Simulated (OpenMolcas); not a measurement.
# InH5S (SMILES [SH2+][InH3-]): a chain of runs, part 2 of 2

OpenMolcas 26.06.

## 5. An energy scan at CASSCF(4,4)/ANO-R1 (sfX2C, RICD fitting) (run 10)

step10.input

```
>>> COPY $CurrDir/step2.RasOrb $Project.RasOrb
>>> ForEach K in (1, 2, 3, 4, 5, 6, 7, 8)

&gateway
  coord=$CurrDir/point$K.xyz
  basis=ANO-R1
  group=NoSym
  ricd

&seward

&rasscf
  fileorb=$Project.RasOrb
  spin=1
  nactel=4 0 0
  inactive=33
  ras2=4
  orblisting=Nothing
  orbappear=Compact
>>> EndDo
```

Command:

```console
$ export MOLCAS_MEM=1860
$ pymolcas step10.input > step10.log
```

The log of the run:

```text
--- Start Module: gateway ---

                                              &GATEWAY

                       available to each process: 1.9 GB of memory, 1 thread

++    Symmetry information:
      ---------------------

                    Character Table for C1

                             E
                    a        1  x, y, xy, Rz, z, xz, Ry, yz, Rx, I
--

++    Basis set information:
      ----------------------

      Basis set label: S.ANO-R...4S3P1D.

      Electronic valence basis set:
      ------------------
      Associated Effective Charge  16.000000 au
      Associated Actual Charge     16.000000 au
      Nuclear Model: Finite nucleus - Gaussian distribution
        Gaussian exponent, Xi/bohr**(-2):  4.04080E+08

      Shell  nPrim  nBasis  Cartesian Spherical Contaminant
         s      17       4        X
         p      11       3        X
         d       7       1                 X

      Basis set label: IN.ANO-R...6S5P3D1F.

      Electronic valence basis set:
      ------------------
      Associated Effective Charge  49.000000 au
      Associated Actual Charge     49.000000 au
      Nuclear Model: Finite nucleus - Gaussian distribution
        Gaussian exponent, Xi/bohr**(-2):  1.95486E+08

      Shell  nPrim  nBasis  Cartesian Spherical Contaminant
         s      23       6        X
         p      18       5        X
         d      12       3                 X
         f       6       1                 X

      Basis set label: H.ANO-R...2S1P.

      Electronic valence basis set:
      ------------------
      Associated Effective Charge   1.000000 au
      Associated Actual Charge      1.000000 au
      Nuclear Model: Finite nucleus - Gaussian distribution
        Gaussian exponent, Xi/bohr**(-2):  2.12482E+09

      Shell  nPrim  nBasis  Cartesian Spherical Contaminant
         s       7       2        X
         p       4       1        X
--

++    Molecular structure info:
      -------------------------

                    ************************************************
                    **** Cartesian Coordinates / bohr, angstrom ****
                    ************************************************

     Center  Label                x              y              z                     x              y              z
        1      S1              -1.378032      -2.788841      -0.232113             -0.729223      -1.475791      -0.122829
        2      IN2              0.326199       2.083346      -0.449356              0.172617       1.102459      -0.237789
        3      H3              -1.352955      -2.752653       2.282092             -0.715953      -1.456641       1.207631
        4      H4               0.974110      -3.676974      -0.346404              0.515477      -1.945771      -0.183309
        5      H5              -1.703707       3.371251      -2.542455             -0.901563       1.783989      -1.345409
        6      H6              -0.126385       2.559124       2.697282             -0.066880       1.354230       1.427340
        7      H7               3.261510       1.203943      -1.414383              1.725917       0.637099      -0.748459

                    ***************************************
                    *    InterNuclear Distances / bohr    *
                    ***************************************

               1 S1            2 IN2           3 H3            4 H4            5 H5            6 H6
    1 S1       0.000000
    2 IN2      5.166217        0.000000
    3 H3       2.514590        5.802348        0.000000
    4 H4       2.516827        5.797558        3.630233        0.000000
    5 H5       6.587144        3.187519        7.803939        7.853077        0.000000
    6 H6       6.224845        3.214425        5.467342        7.025954        5.531937        0.000000
    7 H7       6.234215        3.212581        7.114201        5.495100        5.533819        5.497284

               7 H7
    7 H7       0.000000

                    *******************************************
                    *    InterNuclear Distances / angstrom    *
                    *******************************************

               1 S1            2 IN2           3 H3            4 H4            5 H5            6 H6
    1 S1       0.000000
    2 IN2      2.733844        0.000000
    3 H3       1.330664        3.070470        0.000000
    4 H4       1.331847        3.067935        1.921037        0.000000
    5 H5       3.485767        1.686763        4.129667        4.155669        0.000000
    6 H6       3.294046        1.701000        2.893193        3.717975        2.927375        0.000000
    7 H7       3.299004        1.700025        3.764673        2.907882        2.928371        2.909038

               7 H7
    7 H7       0.000000

                    **************************************
                    *    Valence Bond Angles / degree    *
                    **************************************
                          Atom centers                 Phi
                      3 H3       1 S1       4 H4        92.36
--

            Nuclear Potential Energy            236.52859483 au

--- Stop Module: gateway /rc=_RC_ALL_IS_WELL_ ---
--- Module gateway spent 5 seconds ---

--- Start Module: seward ---

                                              &SEWARD

                       available to each process: 1.9 GB of memory, 1 thread

[... 49 lines left out ...]
      Nuclear repulsion energy =  236.52859483
[... 86 lines left out ...]
      Note: transformation to natural orbitals
[... 4 lines left out ...]
      conf/sym  1111     Coeff  Weight
[... 13 lines left out ...]
++    Final optimization conditions:
[... 16 lines left out ...]
::    RASSCF root number  1 Total energy:  -6279.82929250
[... 101 lines left out ...]
      Natural orbitals for root   1 are written to the RASORB.1 file
[... 254 lines left out ...]
                                         RASSCF iterations: Energy and convergence statistics
[... 21 lines left out ...]
      printout of CI-coefficients larger than  0.05 for root  1
[... 8 lines left out ...]
      Natural orbitals and occupation numbers for root  1
[... 10 lines left out ...]
      RASSCF energy for state  1                  -6279.82842064
[... 13 lines left out ...]
      Von Neumann Entropy (Root   1) =  0.21940
[... 101 lines left out ...]
      Spin density orbitals for root   1 are written to the SPDORB.1 file
[... 264 lines left out ...]
      Convergence after 11 iterations
[... 11 lines left out ...]
      energy=   -6279.814393
[... 10 lines left out ...]
      *                                                    Final results                                                     *
[... 16 lines left out ...]
      Final state energy(ies):
[... 32 lines left out ...]
      Dipole Moment (debye):
[... 257 lines left out ...]
      Nuclear repulsion energy =  231.37307466
[... 87 lines left out ...]
      Note: transformation to natural orbitals
[... 4 lines left out ...]
      conf/sym  1111     Coeff  Weight
[... 12 lines left out ...]
++    Final optimization conditions:
[... 16 lines left out ...]
::    RASSCF root number  1 Total energy:  -6279.78934811
[... 101 lines left out ...]
      Natural orbitals for root   1 are written to the RASORB.1 file
[... 254 lines left out ...]
                                         RASSCF iterations: Energy and convergence statistics
[... 21 lines left out ...]
      printout of CI-coefficients larger than  0.05 for root  1
[... 7 lines left out ...]
      Natural orbitals and occupation numbers for root  1
[... 10 lines left out ...]
      RASSCF energy for state  1                  -6279.76130335
[... 13 lines left out ...]
      Von Neumann Entropy (Root   1) =  0.52376
[... 101 lines left out ...]
      Spin density orbitals for root   1 are written to the SPDORB.1 file
[... 264 lines left out ...]
      Convergence after 11 iterations
[... 11 lines left out ...]
      energy=   -6279.738362
[... 9 lines left out ...]
      *                                                    Final results                                                     *
[... 16 lines left out ...]
      Final state energy(ies):
[... 32 lines left out ...]
      Dipole Moment (debye):
[... 257 lines left out ...]
      Nuclear repulsion energy =  226.49799058
[... 87 lines left out ...]
      Note: transformation to natural orbitals
[... 4 lines left out ...]
      conf/sym  1111     Coeff  Weight
[... 12 lines left out ...]
++    Final optimization conditions:
[... 16 lines left out ...]
::    RASSCF root number  1 Total energy:  -6279.72439842
[... 101 lines left out ...]
      Natural orbitals for root   1 are written to the RASORB.1 file
[... 254 lines left out ...]
                                         RASSCF iterations: Energy and convergence statistics
[... 8 lines left out ...]
[... 6 lines of this table left out ...]
       10   1    4    1  -279.71957519   -8.32E-09   1.71E-04   34  51 1 -1.05E-05   0.30   1.64    QN   YES    0:00:00
      Convergence after 10 iterations
       11   1    4    1  -279.71957520   -3.93E-09   1.71E-04   34  48 1 -5.83E-06   0.30   1.64    QN   YES    0:00:00

      ************************************************************************************************************************
                                                      Wave function printout:
                       occupation of active orbitals, and spin coupling of open shells (u,d: Spin up or down)
      ************************************************************************************************************************

      Note: transformation to natural orbitals
      has been made, which may change the order of the CSFs.

      printout of CI-coefficients larger than  0.05 for root  1
      energy=   -6279.719575
      conf/sym  1111     Coeff  Weight
             1  2200   0.74702 0.55803
             6  2020  -0.07703 0.00593
            14  0202  -0.65462 0.42852
            20  0022   0.06765 0.00458

      Natural orbitals and occupation numbers for root  1
      sym 1:   1.131537   1.974200   0.024932   0.869331

      ************************************************************************************************************************
      *                                                    Final results                                                     *
      ************************************************************************************************************************

++    Final optimization conditions:
      ------------------------------

      Average CI energy                           -6279.71957520
      RASSCF energy for state  1                  -6279.71957520
      Super-CI energy                                -0.00000000
      RASSCF energy change                           -0.00000000
      Max change in MO coefficients              -2.422E-04
      Max non-diagonal density matrix element     1.713E-04
      Maximum BLB matrix element                 -5.827E-06
      (orbital pair  34,  48 in symmetry   1)
      Norm of electronic gradient            2.577E-05
--

      Final state energy(ies):
      ------------------------

::    RASSCF root number  1 Total energy:  -6279.71957520
      Von Neumann Entropy (Root   1) =  1.08473

      Mulliken population analysis for root number:  1
      -----------------------------------------------

++    Molecular charges:
      ------------------

      Mulliken charges per centre
      ---------------------------

                S1      IN2     H3      H4      H5      H6      H7
      Total   16.1562 48.5700  0.8356  0.8306  1.3134  1.0099  1.2843

      N-E     -0.1562  0.4300  0.1644  0.1694 -0.3134 -0.0099 -0.2843

      Total electronic charge=   70.000000

      Total            charge=   -0.000000
--

      Expectation values of various properties for root number:  1
      -----------------------------------------------------------

++    Molecular properties:
      ---------------------

      Charge (e):
                      =   -0.0000
      Dipole Moment (debye):
      Origin of the operator (angstrom)=    0.4565    0.0257   -3.5105
                   X= -3.6662E-01               Y= -3.4300E+00               Z=  1.5727E+00           Total=  3.7912E+00
      Quadrupole Moment (debye*angstrom):
      Origin of the operator (angstrom)=    0.4565    0.0257   -3.5105
                  XX= -4.7486E+01              XY=  4.2748E-01              XZ= -1.0996E+00              YY= -4.0207E+01
                  YZ= -1.4448E+00              ZZ= -4.6521E+01
      In traceless form (debye*angstrom)
                  XX= -4.1221E+00              XY=  6.4122E-01              XZ= -1.6493E+00              YY=  6.7967E+00
                  YZ= -2.1672E+00              ZZ= -2.6746E+00
--

      LoProp population analysis for root number:  1
      -----------------------------------------------

++    LoProp analysis:
      ----------------

++    Static properties:
      ------------------

      LoProp Charges per center

                   S1       IN2      H3       H4       H5       H6       H7
      Nuclear     16.0000  49.0000   1.0000   1.0000   1.0000   1.0000   1.0000
      Electronic -16.1364 -48.8066  -0.8146  -0.8125  -1.2091  -1.0075  -1.2132

      Total       -0.1364   0.1934   0.1854   0.1875  -0.2091  -0.0075  -0.2132
--

      Natural Bond Order analysis for root number:  1

++    Natural Bond Order analysis
      ---------------------------
      Based on LoProp computed density
      -------------------------------------------------------------------------------------
      Atom A       Atom B       Bond Order
      -------------------------------------------------------------------------------------
      NBO located      0.997 non-bonded electrons on atom S1
      NBO located      1.000 non-bonded electrons on atom S1
      NBO located      1.000 non-bonded electrons on atom S1
      NBO located      0.999 non-bonded electrons on atom S1
      NBO located      0.999 non-bonded electrons on atom S1
      NBO located      1.012 non-bonded electrons on atom IN2
      NBO located      1.010 non-bonded electrons on atom IN2
      NBO located      0.993 non-bonded electrons on atom IN2
      NBO located      0.995 non-bonded electrons on atom IN2
      NBO located      0.998 non-bonded electrons on atom IN2
      NBO located      0.999 non-bonded electrons on atom IN2
      NBO located      0.999 non-bonded electrons on atom IN2
      NBO located      1.001 non-bonded electrons on atom IN2
      NBO located      1.001 non-bonded electrons on atom IN2
      NBO located      1.000 non-bonded electrons on atom IN2
      NBO located      1.000 non-bonded electrons on atom IN2
      NBO located      1.000 non-bonded electrons on atom IN2
      NBO located      1.000 non-bonded electrons on atom IN2
      NBO located      1.000 non-bonded electrons on atom IN2
      NBO located      1.000 non-bonded electrons on atom IN2
      NBO located      1.000 non-bonded electrons on atom IN2
      NBO located      1.000 non-bonded electrons on atom IN2
      NBO located      1.000 non-bonded electrons on atom IN2
      NBO located      1.000 non-bonded electrons on atom IN2
      NBO located      1.000 non-bonded electrons on atom IN2
      NBO located      1.000 non-bonded electrons on atom IN2
      NBO located      1.000 non-bonded electrons on atom IN2
      NBO located      1.000 non-bonded electrons on atom IN2
      The remaining    8.360 electrons are to be considered as diffuse
--

--

      Average orbitals are written to the RASORB file
      Natural orbitals for root   1 are written to the RASORB.1 file
      Spin density orbitals for root   1 are written to the SPDORB.1 file

--- Stop Module: rasscf /rc=_RC_ALL_IS_WELL_ ---
--- Module rasscf spent 2 seconds ---

>>> END FOREACH

.##################.
.# Happy landing! #.
.##################.

    Timing: Wall=91.48 User=83.17 System=7.59
```

Wall time 92 s (1 thread of Arm Neoverse V2, shared host); peak memory 0.28 GiB.

The scan, from its lowest point:

| H6–In2 (Å) | energy (kJ/mol) |
| --- | --- |
| 1.701 | 0.0 |
| 1.871 | 2.3 |
| 2.126 | 39.1 |
| 2.466 | 104.9 |
| 2.891 | 178.5 |
| 3.401 | 238.7 |
| 4.081 | 275.4 |
| 5.102 | 288.1 |

## 6. The series

| run | level | swaps | integral approximation | energy (Eh) | dipole moment (D) of the reference | wall time |
| --- | --- | --- | --- | --- | --- | --- |
| 1 | HF/ANO-R0 (sfX2C) | – | none | -6279.334569 | 4.33 | 3.6 s |
| 2 | CASSCF(4,4)/ANO-R1 (sfX2C, RICD fitting) | 3 | RICD | -6279.829278 | 3.50 | 17 s |
| 3 | CASSCF(4,4)/ANO-R1 (sfX2C, RICD fitting, root 1) | 0 | RICD | -6279.829278 | 3.50 | 17 s |
| 4 | DMRG(4,4)/ANO-R1 (sfX2C, RICD fitting, bond dimension 128) | 0 | RICD | -6279.829278 | 3.50 | 11 s |
| 5 | CASPT2[IPEA 0](4,4)/ANO-R1 (sfX2C, RICD fitting, ipea shift 0 Eh, pt2 variant XDW, 2 states averaged, weight exponent 1) | 0 | RICD | -6280.385349 | 3.47 | 20 s |
| 6 | CASSCF(4,4)/ANO-R1 (sfX2C, RICD fitting, population LoProp) | 0 | RICD | -6279.829278 | 3.50 | 11 s |
| 7 | PC-NEVPT2(4,4)/ANO-R1 (sfX2C, RICD fitting, pt2 variant PC-NEVPT2) | 0 | RICD | -6280.381503 | 3.50 | 11 s |
| 8 | RASSCF(4,8)/ANO-R1 (sfX2C, RICD fitting) | 0 | RICD | not converged | – | 58 s |
| 9 | CASPT2[IPEA 0.15](4,4)/ANO-R1 (sfX2C, RICD fitting, ipea shift 0.15 Eh, pt2 variant SS) | 0 | RICD | -6280.388621 | 3.50 | 12 s |
| 10 | CASSCF(4,4)/ANO-R1 (sfX2C, RICD fitting) | 0 | RICD | -6279.829292 | – | 92 s |

## 7. What came out

This closing draws on all 2 parts.

| quantity | value |
| --- | --- |
| run 10, CASSCF(4,4)/ANO-R1: lowest energy of the scan | -6279.82929 Eh |

Over runs 1, 2, 3, 6 the dipole moment (its size) runs from 3.50 D (CASSCF(4,4)/ANO-R1) to 4.33 D (HF/ANO-R0). The two ends differ in method and basis. In run 1 the basis is minimal, so the values are rough. All runs together took 4.2 min, the longest 92 s. 1 of the 10 runs did not end normally.
